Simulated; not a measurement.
# Ga4As3P: the cell at several levels of theory

Cell and atoms of Ga4As3P as one 8-atom ordering (Cm) on the wurtzite lattice are relaxed in turn with PBE and r2SCAN. This is a trial cell built on a prototype, not taken from a measured structure, and it needn't be the compound's ground state.

Code: an electronic-structure code. PAW datasets, plane waves, zero pressure. Values at 0 K without nuclear motion; spin polarisation is off, and the phase may be a hypothetical one.

### 1 The system as given

This is the cell as the run starts from it, not yet at rest; its lengths are not the crystal's.

It is monoclinic, Cm (No. 8); a = 14.166 Å, b = 3.832 Å, c = 6.637 Å, β = 117.9° in the conventional setting, 19.89 Å³ an atom. 

The structure in full:

```cif
data_structure
_symmetry_space_group_name_H-M 'Cm'
_symmetry_Int_Tables_number 8
_cell_length_a 14.1655
_cell_length_b 3.8318
_cell_length_c 6.6368
_cell_angle_alpha 90.000
_cell_angle_beta 117.938
_cell_angle_gamma 90.000
_cell_volume 318.26
loop_
_atom_site_label
_atom_site_type_symbol
_atom_site_symmetry_multiplicity
_atom_site_Wyckoff_symbol
_atom_site_fract_x
_atom_site_fract_y
_atom_site_fract_z
_atom_site_occupancy
P1 P 2 a 0.00000 0.00000 0.66667 1
As1 As 2 a 0.75000 0.50000 0.58333 1
Ga1 Ga 2 a 0.81250 0.00000 0.47917 1
Ga2 Ga 2 a 0.56250 0.50000 0.39583 1
As2 As 2 a 0.00000 0.50000 0.16667 1
As3 As 2 a 0.75000 0.00000 0.08333 1
Ga3 Ga 2 a 0.81250 0.50000 0.97917 1
Ga4 Ga 2 a 0.56250 0.00000 0.89583 1
```

### 2 Relaxing with PBE

input.yaml

```yaml
crystal:
  lattice:
    - [7.0827680958, -1.9158888147, 0.0]
    - [7.0827680958, 1.9158888147, 0.0]
    - [-3.1094876191, 0.0, 5.8633306364]
  atoms:
    - { symbol: P, position: [0.0, 0.0, 0.6666666667] }
    - { symbol: As, position: [0.75, 0.75, 0.0833333333] }
    - { symbol: Ga, position: [0.1875, 0.1875, 0.8541666667] }
    - { symbol: Ga, position: [0.9375, 0.9375, 0.2708333333] }
    - { symbol: As, position: [0.5, 0.5, 0.1666666667] }
    - { symbol: As, position: [0.25, 0.25, 0.5833333333] }
    - { symbol: Ga, position: [0.6875, 0.6875, 0.3541666667] }
    - { symbol: Ga, position: [0.4375, 0.4375, 0.7708333333] }
kpoints:
  mp_grid: { grid: [6, 6, 4] }
hamiltonian:
  xc: pbe
scf:
  occupations: { method: fermi_dirac, width: 0.02 }
relax:
  f_tol: 0.005
  cell: {}
```

Started as:

```sh
$ dft run input.yaml --threads 4 --pin off --max-ram 6451MiB --backend cpu --events-out ev --progress --plain --runs-dir out
```

Log:

```text
Warning: RAYON_NUM_THREADS=4 ignored (pool sized by the plan → 4); use --threads N
Engine: dft, aarch64-unknown-linux-gnu
Pseudopotentials: kind: paw
Pseudopotential: P, paw, valence charge 5, recommended cutoff 420 eV (normal), P.paw
Pseudopotential: As, paw, valence charge 15, recommended cutoff 420 eV (normal), As.paw
Pseudopotential: Ga, paw, valence charge 13, recommended cutoff 420 eV (normal), Ga.paw
Functional definition: PBE
  parameter kappa = 0.804
  parameter beta = 0.06672455060314922
  exchange = pbe_x(kappa = kappa, mu = beta*pi^2/3)
  correlation = pbe_c(beta = beta)
Crystal: 8 atoms, lattice volume = 159.128 Å³
Basis set: ecut = 420 eV, 3089 PW (Γ), exchange–correlation on 100×100×90 points (8 copies of the dense FFT grid, shifted against one another)
Bands: 62, of which v1, the nominal top of the filled ones, is band 51 counted from 1 (50 counted from 0)
Symmetry: 2 space group operations
Space group: Cm (ITA 8), of the structure as read, at distance tolerance 5.4e-5 Å
k-points: 47 of 144 (time reversal used)
Non-local potential: P, projectors of the file, l = 0: 2, l = 1: 2, l = 2: 2
Non-local potential: As, projectors of the file, l = 0: 2, l = 1: 2, l = 2: 3, l = 3: 1
Non-local potential: Ga, projectors of the file, l = 0: 2, l = 1: 2, l = 2: 3, l = 3: 1
PAW form: soft (Blöchl's): semilocal exchange-correlation on the pseudo side does not see the compensation charge
PAW one-centre angular grid: P, 110 points (default); XC on 64 Gauss nodes
PAW one-centre angular grid: As, 590 points (default); XC on 64 Gauss nodes
PAW one-centre angular grid: Ga, 590 points (default); XC on 64 Gauss nodes
Initial density: superposition of atomic densities (neutral atoms: chi_scale 0, normalization atom), corrected by the library's trained network
Initial wavefunctions: pseudopotential atomic-orbital guess
Functional: x = pbe(κ = 0.804, μ = 0.2195149727645171), c = pbe(β = 0.06672455060314922)
SCF iter   1: F=—  HF=-30458.049689 eV  |F-HF|=—  |Δ(HF+E_count)|=         —  Δρ=1.36e-3  dr2=4.52e-3  ethr=1.77e-3  ⟨swp⟩=6.9  Hψ=12077  notcnv=0  defer=1
preconditioner: auto → Resta (q_TF=auto, 2.533 Å⁻¹)  ε∞=3.8  [insulator: Δε(μ)=1.018 eV  Ē_g=14.878 eV  σ=0.020 eV  W_gap=1.00  n_scr=38 (ndim 8)  ℏωp=25.0 eV  f_vac=0.047  D(μ)=0.00/eV (n_scr^D=0)  ε∞_Penn≈3.8]
SCF iter   2: F=—  HF=-30458.045180 eV  |F-HF|=—  |Δ(HF+E_count)|=   4.51e-3  Δρ=7.21e-4  dr2=9.32e-4  ethr=4.43e-6  ⟨swp⟩=3.3  Hψ=5651  notcnv=0  defer=226
SCF iter   3: F=—  HF=-30458.045172 eV  |F-HF|=—  |Δ(HF+E_count)|=   8.04e-6  Δρ=3.13e-4  dr2=1.54e-4  ethr=9.14e-7  ⟨swp⟩=2.0  Hψ=4380  notcnv=0  defer=226
SCF iter   4: F=—  HF=-30458.045133 eV  |F-HF|=—  |Δ(HF+E_count)|=   3.86e-5  Δρ=1.11e-4  dr2=1.98e-5  ethr=1.51e-7  ⟨swp⟩=2.0  Hψ=4380  notcnv=0  defer=226
SCF iter   5: F=—  HF=-30458.045102 eV  |F-HF|=—  |Δ(HF+E_count)|=   3.06e-5  Δρ=3.77e-5  dr2=2.40e-6  ethr=1.94e-8  ⟨swp⟩=2.0  Hψ=5085  notcnv=0  defer=226
SCF iter   6: F=—  HF=-30458.045104 eV  |F-HF|=—  |Δ(HF+E_count)|=   1.13e-6  Δρ=1.15e-5  dr2=2.86e-7  ethr=2.36e-9  ⟨swp⟩=2.0  Hψ=5085  notcnv=0  defer=226
SCF iter   7: F=-30458.045103 eV  HF=-30458.045103 eV  |F-HF|=3.55e-8  |Δ(HF+E_count)|=   3.50e-7  Δρ=4.37e-6  dr2=2.83e-8  ethr=9.80e-11  ⟨swp⟩=5.0  Hψ=12685  notcnv=0
SCF 1 converged in 7 iterations: F = -30458.045103 eV  dr2 = 2.83e-8
relax step   1: F+E_penalty+E_count = -30458.04510325 eV  Δ(F+E_penalty+E_count) = +0.000e0 eV  max|allowed force component| = 8.028e-1 eV/Å  Δτ_max = 0.0000 Å  P = +13.005 GPa  Ω = 159.128 Å³  (7 SCF iters, dr2 threshold 1.00e-7 eV, accepted)
Crystal: 8 atoms, lattice volume = 176.931 Å³
Basis set: ecut = 420 eV, 3493 PW (Γ), exchange–correlation on 100×100×90 points (8 copies of the dense FFT grid, shifted against one another)
Initial density: handed on by an earlier stage of this run
Initial wavefunctions: those handed on with the density
iter 1 solved again at ethr=6.81e-5 eV; its pass at ethr=3.10e-3 eV (dr2=6.94e-2 eV) is discarded
SCF iter   1: F=—  HF=-30458.919656 eV  |F-HF|=—  |Δ(HF+E_count)|=         —  Δρ=6.46e-3  dr2=6.99e-2  ethr=6.81e-5  ⟨swp⟩=3.3  Hψ=16067  notcnv=0
preconditioner: auto → Resta (q_TF=auto, 2.489 Å⁻¹)  ε∞=3.7  [insulator: Δε(μ)=0.736 eV  Ē_g=14.410 eV  σ=0.020 eV  W_gap=1.00  n_scr=46 (ndim 8)  ℏωp=23.7 eV  f_vac=0.082  D(μ)=0.00/eV (n_scr^D=0)  ε∞_Penn≈3.7]
SCF iter   2: F=—  HF=-30458.913342 eV  |F-HF|=—  |Δ(HF+E_count)|=   6.31e-3  Δρ=3.67e-3  dr2=2.37e-2  ethr=6.81e-5  ⟨swp⟩=3.2  Hψ=3690  notcnv=0
SCF iter   3: F=—  HF=-30458.915524 eV  |F-HF|=—  |Δ(HF+E_count)|=   2.18e-3  Δρ=7.03e-4  dr2=1.35e-3  ethr=2.32e-5  ⟨swp⟩=3.6  Hψ=4457  notcnv=0
SCF iter   4: F=—  HF=-30458.916283 eV  |F-HF|=—  |Δ(HF+E_count)|=   7.59e-4  Δρ=4.18e-4  dr2=3.71e-4  ethr=1.32e-6  ⟨swp⟩=2.0  Hψ=5814  notcnv=0
SCF iter   5: F=—  HF=-30458.916376 eV  |F-HF|=—  |Δ(HF+E_count)|=   9.30e-5  Δρ=1.58e-4  dr2=5.03e-5  ethr=3.64e-7  ⟨swp⟩=2.0  Hψ=5311  notcnv=0
SCF iter   6: F=—  HF=-30458.916464 eV  |F-HF|=—  |Δ(HF+E_count)|=   8.77e-5  Δρ=6.63e-5  dr2=9.05e-6  ethr=4.93e-8  ⟨swp⟩=2.0  Hψ=5311  notcnv=0
SCF iter   7: F=—  HF=-30458.916476 eV  |F-HF|=—  |Δ(HF+E_count)|=   1.24e-5  Δρ=2.59e-5  dr2=1.12e-6  ethr=8.87e-9  ⟨swp⟩=2.0  Hψ=5311  notcnv=0
SCF iter   8: F=-30458.916479 eV  HF=-30458.916479 eV  |F-HF|=2.20e-7  |Δ(HF+E_count)|=   2.84e-6  Δρ=6.66e-6  dr2=9.40e-8  ethr=7.84e-10  ⟨swp⟩=5.0  Hψ=10695  notcnv=0
SCF 2 converged in 8 iterations: F = -30458.916479 eV  dr2 = 9.40e-8
relax step   2: F+E_penalty+E_count = -30458.91647938 eV  Δ(F+E_penalty+E_count) = -8.714e-1 eV  max|allowed force component| = 9.966e-2 eV/Å  Δτ_max = 0.0598 Å  P = +2.550 GPa  Ω = 176.931 Å³  energy of the carried Pulay correction = -4.615e-3 eV  (8 SCF iters, dr2 threshold 8.00e-7 eV, accepted)
Crystal: 8 atoms, lattice volume = 182.235 Å³
Basis set: ecut = 420 eV, 3565 PW (Γ), exchange–correlation on 100×100×90 points (8 copies of the dense FFT grid, shifted against one another)
iter 1 solved again at ethr=4.73e-6 eV; its pass at ethr=3.10e-3 eV (dr2=4.83e-3 eV) is discarded
SCF iter   1: F=—  HF=-30458.965815 eV  |F-HF|=—  |Δ(HF+E_count)|=         —  Δρ=1.78e-3  dr2=4.93e-3  ethr=4.73e-6  ⟨swp⟩=4.2  Hψ=16209  notcnv=0
preconditioner: auto → Resta (q_TF=auto, 2.477 Å⁻¹)  ε∞=3.7  [insulator: Δε(μ)=0.539 eV  Ē_g=14.285 eV  σ=0.020 eV  W_gap=1.00  n_scr=46 (ndim 8)  ℏωp=23.3 eV  f_vac=0.073  D(μ)=0.00/eV (n_scr^D=0)  ε∞_Penn≈3.7]
SCF iter   2: F=—  HF=-30458.965234 eV  |F-HF|=—  |Δ(HF+E_count)|=   5.81e-4  Δρ=1.02e-3  dr2=1.85e-3  ethr=4.73e-6  ⟨swp⟩=1.1  Hψ=2919  notcnv=0
SCF iter   3: F=—  HF=-30458.965232 eV  |F-HF|=—  |Δ(HF+E_count)|=   1.84e-6  Δρ=1.59e-4  dr2=6.19e-5  ethr=1.81e-6  ⟨swp⟩=2.0  Hψ=3825  notcnv=0
SCF iter   4: F=—  HF=-30458.965225 eV  |F-HF|=—  |Δ(HF+E_count)|=   6.69e-6  Δρ=7.42e-5  dr2=1.28e-5  ethr=6.07e-8  ⟨swp⟩=2.0  Hψ=5311  notcnv=0
SCF iter   5: F=—  HF=-30458.965238 eV  |F-HF|=—  |Δ(HF+E_count)|=   1.28e-5  Δρ=3.10e-5  dr2=2.47e-6  ethr=1.25e-8  ⟨swp⟩=2.0  Hψ=5311  notcnv=0
SCF iter   6: F=-30458.965242 eV  HF=-30458.965241 eV  |F-HF|=2.20e-7  |Δ(HF+E_count)|=   3.20e-6  Δρ=1.27e-5  dr2=3.03e-7  ethr=7.84e-10  ⟨swp⟩=5.1  Hψ=11986  notcnv=0
SCF 3 converged in 6 iterations: F = -30458.965242 eV  dr2 = 3.03e-7
relax step   3: F+E_penalty+E_count = -30458.96524160 eV  Δ(F+E_penalty+E_count) = -4.876e-2 eV  max|allowed force component| = 2.922e-2 eV/Å  Δτ_max = 0.0147 Å  P = +0.461 GPa  Ω = 182.235 Å³  energy of the carried Pulay correction = -5.898e-3 eV  (6 SCF iters, dr2 threshold 8.00e-7 eV, accepted)
[... 10 lines left out ...]
relax step   4: F+E_penalty+E_count = -30458.96898395 eV  Δ(F+E_penalty+E_count) = -3.742e-3 eV  max|allowed force component| = 1.655e-2 eV/Å  Δτ_max = 0.0061 Å  P = -0.018 GPa  Ω = 183.519 Å³  energy of the carried Pulay correction = -6.202e-3 eV  (5 SCF iters, dr2 threshold 8.00e-7 eV, accepted)
[... 9 lines left out ...]
relax step   5: F+E_penalty+E_count = -30458.96906513 eV  Δ(F+E_penalty+E_count) = -8.118e-5 eV  max|allowed force component| = 3.005e-3 eV/Å  Δτ_max = 0.0014 Å  P = +0.000 GPa  Ω = 183.472 Å³  energy of the carried Pulay correction = -6.191e-3 eV  (5 SCF iters, dr2 threshold 1.71e-8 eV, accepted)
[... 14 lines left out ...]
relax step   6: F+E_penalty+E_count = -30458.97720514 eV  Δ(F+E_penalty+E_count) = -8.140e-3 eV  max|allowed force component| = 3.497e-3 eV/Å  Δτ_max = 0.0000 Å  P = +0.042 GPa  Ω = 183.472 Å³  stress off target by 5.96e-2 GPa  SCF on the basis re-selected at this cell (its energy is not comparable with the rows above)  (9 SCF iters)
[... 9 lines left out ...]
relax step   7: F+E_penalty+E_count = -30458.97720010 eV  Δ(F+E_penalty+E_count) = +5.034e-6 eV  max|allowed force component| = 1.472e-3 eV/Å  Δτ_max = 0.0003 Å  P = +0.003 GPa  Ω = 183.585 Å³  energy of the carried Pulay correction = -2.361e-5 eV  (4 SCF iters, dr2 threshold 8.89e-9 eV, accepted)
iter 1 solved again at ethr=3.14e-7 eV; its pass at ethr=3.10e-3 eV (dr2=3.20e-4 eV) is discarded
SCF iter   1: F=—  HF=-30458.977054 eV  |F-HF|=—  |Δ(HF+E_count)|=         —  Δρ=5.72e-5  dr2=1.27e-7  ethr=3.14e-7  ⟨swp⟩=3.9  Hψ=18215  notcnv=0
eigensolver tolerance schedule: the retry pair's looser diagonalisation over-reported the residual by 2513.53 of it (diagonalisation noise at 0.34 of the residual, at the tolerance the schedule requests for it); recorded, not acted on — ethr = c·dr2/N_el stays at c = 1.0e-1
preconditioner: auto → Resta (q_TF=auto, 2.474 Å⁻¹)  ε∞=3.7  [insulator: Δε(μ)=0.470 eV  Ē_g=14.260 eV  σ=0.020 eV  W_gap=1.00  n_scr=46 (ndim 8)  ℏωp=23.3 eV  f_vac=0.068  D(μ)=0.00/eV (n_scr^D=0)  ε∞_Penn≈3.7]
SCF iter   2: F=—  HF=-30458.977183 eV  |F-HF|=—  |Δ(HF+E_count)|=   1.30e-4  Δρ=2.90e-5  dr2=3.72e-8  ethr=1.25e-10  ⟨swp⟩=3.1  Hψ=6933  notcnv=0
SCF iter   3: F=—  HF=-30458.977223 eV  |F-HF|=—  |Δ(HF+E_count)|=   3.97e-5  Δρ=4.71e-6  dr2=6.87e-9  ethr=3.65e-11  ⟨swp⟩=2.0  Hψ=4606  notcnv=0
SCF iter   4: F=—  HF=-30458.977224 eV  |F-HF|=—  |Δ(HF+E_count)|=   8.55e-7  Δρ=4.55e-7  dr2=5.19e-10  ethr=6.74e-12  ⟨swp⟩=2.0  Hψ=4617  notcnv=0
SCF iter   5: F=—  HF=-30458.977224 eV  |F-HF|=—  |Δ(HF+E_count)|=  7.28e-12  Δρ=2.03e-7  dr2=1.28e-10  ethr=1.00e-12  ⟨swp⟩=2.0  Hψ=4543  notcnv=0
SCF iter   6: F=-30458.977224 eV  HF=-30458.977224 eV  |F-HF|=2.18e-11  |Δ(HF+E_count)|=  6.33e-10  Δρ=1.03e-7  dr2=1.05e-11  ethr=1.00e-12  ⟨swp⟩=5.0  Hψ=9307  notcnv=0
SCF 8 converged in 6 iterations: F = -30458.977224 eV  dr2 = 1.05e-11
relax step   8: F+E_penalty+E_count = -30458.97722388 eV  Δ(F+E_penalty+E_count) = -2.378e-5 eV  max|allowed force component| = 1.475e-3 eV/Å  Δτ_max = 0.0000 Å  P = +0.003 GPa  Ω = 183.585 Å³  stress off target by 7.86e-3 GPa  SCF on the basis re-selected at this cell (its energy is not comparable with the rows above)  (6 SCF iters)
basis re-selected at this cell: Δ(F+E_penalty+E_count) = -2.378e-5 eV, ΔP = -0.000 GPa vs the last step (what re-selecting the basis moved, of the pressure what is left beyond the Pulay correction that the steps carried, after the strain that the cell walked since its last selection, with what the two solves' SCF thresholds leave and, on support functions, any second-order correction that the steps lacked; it is no measure of the basis error at this ecutwfc). This SCF's stress stands 7.86e-3 GPa from its target on what of the cell is left free (relax.cell.stress_tol is 5.00e-2 GPa) and its largest allowed force component is 1.48e-3 eV/Å (relax.f_tol is 5.00e-3 eV/Å): within both
SCF converged after 6 iterations
Free energy (F): -30458.977224 eV
Harris-Foulkes:  -30458.977224 eV  (|F-HF|=2.18e-11)
Internal energy: -30458.977224 eV  (E = F + TS)
E sigma→0 (E₀):  -30458.977224 eV
Entropy (-TS):   -0.000000 eV (-0.000 meV/atom)
Fermi energy:    7.741161 eV
--- Per-component energies (eV) ---
  E_band       = -1045.441338
  E_kinetic    = 840.004729
  E_local      = -14527.838863  (includes V_loc(G=0)·N_el)
  E_nonlocal   = -278.171072
  E_hartree    = 7204.374792
  E_xc         = -573.654745
  E_vxc        = -528.148517  (∫ρ·V_xc dr)
  E_paw        = -14032.437685  (= ΣΔE_a)
  E_vpaw       = -960.036483  (= ΣTr[D̂ρ^β])
  E_aug_tail   = -0.000446  (compensation charges beyond the density's cutoff)
  E_ewald      = -9091.253935
  E_smearing   = -0.000000  (= −TS)
  E_closure    = 0.000000  (closes the sum)
  Σ components = -30458.977224   (vs F -30458.977224, Δ=0.00e0)
--- Forces (eV/Å), atoms counted from 1 ---
  atom   1  P     -0.00061365    -0.00000000    -0.00024732
  atom   2  As    -0.00032850     0.00000000    -0.00057985
  atom   3  Ga     0.00029105    -0.00000000     0.00060186
  atom   4  Ga     0.00147543     0.00000000     0.00122191
  atom   5  As    -0.00065579    -0.00000000    -0.00031109
  atom   6  As    -0.00088122     0.00000000    -0.00020734
  atom   7  Ga     0.00094528    -0.00000000    -0.00028687
  atom   8  Ga    -0.00023274     0.00000000    -0.00019135
  max |Σ_I F_I| component: 1.37e-7 eV/Å
--- Stress (GPa, compression-positive) ---
        0.006067       0.000000       0.003353
        0.000000      -0.000104       0.000000
        0.003353       0.000000       0.001582
  P = ⅓ Tr σ = 0.0025 GPa (0.025 kbar)
--- Relaxed structure (6 steps of the walk, 6 accepted, 2 SCFs on fresh bases) ---
  F+E_penalty+E_count = -30458.97722388 eV   max|allowed force component| = 1.475e-3 eV/Å   (the final SCF, on the basis selected at the relaxed cell)
  cell:  # Å, volume = 183.5851 Å³
    - [7.457288457996093, -2.0049047319509774, 0.028792880617327432]
    - [7.457288457996093, 2.0049047319509774, 0.028792880617327432]
    - [-3.2500744965535024, 3.1647985847118067e-17, 6.126948067385377]
  atoms:
    - { symbol: P, position: [-1.1795407006243153e-5, -1.1795407006243153e-5, 0.6659763509576978] }
    - { symbol: As, position: [0.748812831854691, 0.748812831854691, 0.08148953135705667] }
    - { symbol: Ga, position: [0.18307427025528955, 0.18307427025528958, 0.848765313993789] }
    - { symbol: Ga, position: [0.9377097551051482, 0.9377097551051482, 0.2774963453725707] }
    - { symbol: As, position: [0.500199508418386, 0.500199508418386, 0.1679585614074042] }
    - { symbol: As, position: [0.2519057063097014, 0.2519057063097014, 0.5853865979159303] }
    - { symbol: Ga, position: [0.6875936820334251, 0.6875936820334251, 0.3550238219982706] }
    - { symbol: Ga, position: [0.4407160414303646, 0.4407160414303646, 0.7679034769972808] }
```

Wall time 88 s (4 threads of Arm Neoverse V1, shared host); peak memory 0.83 GiB.

The path of the relaxation:

```
step  energy change (meV/atom)  largest force (eV/Å)  pressure (GPa)  volume (Å³/atom)
   1                       0.0                0.8028           13.00            19.891
   2                    -108.9                0.0997            2.55            22.116
   3                    -115.0                0.0292            0.46            22.779
   4                    -115.5                0.0166           -0.02            22.940
   5                    -115.5                0.0030            0.00            22.934
   6                    -116.5                0.0035            0.04            22.934
   7                    -116.5                0.0015            0.00            22.948
   8                    -116.5                0.0015            0.00            22.948
```

Step 6 solves the same cell on a plane-wave basis chosen anew, so the energy can jump there without a move.

The table lists every geometry solved, with passes on a fresh basis, whose energies don't compare exactly with the rows above.

```
                        before    after    change
                a (Å)   14.166   14.912   +5.27 %
                b (Å)    3.832    4.010   +4.65 %
                c (Å)    6.637    6.936   +4.50 %
                β (°)  117.938  117.705   -0.20 %
     volume (Å³/atom)   19.891   22.948  +15.37 %
shortest distance (Å)    2.346    2.407   +2.58 %
          space group       Cm       Cm      same
```

[end of part 1 of 2]
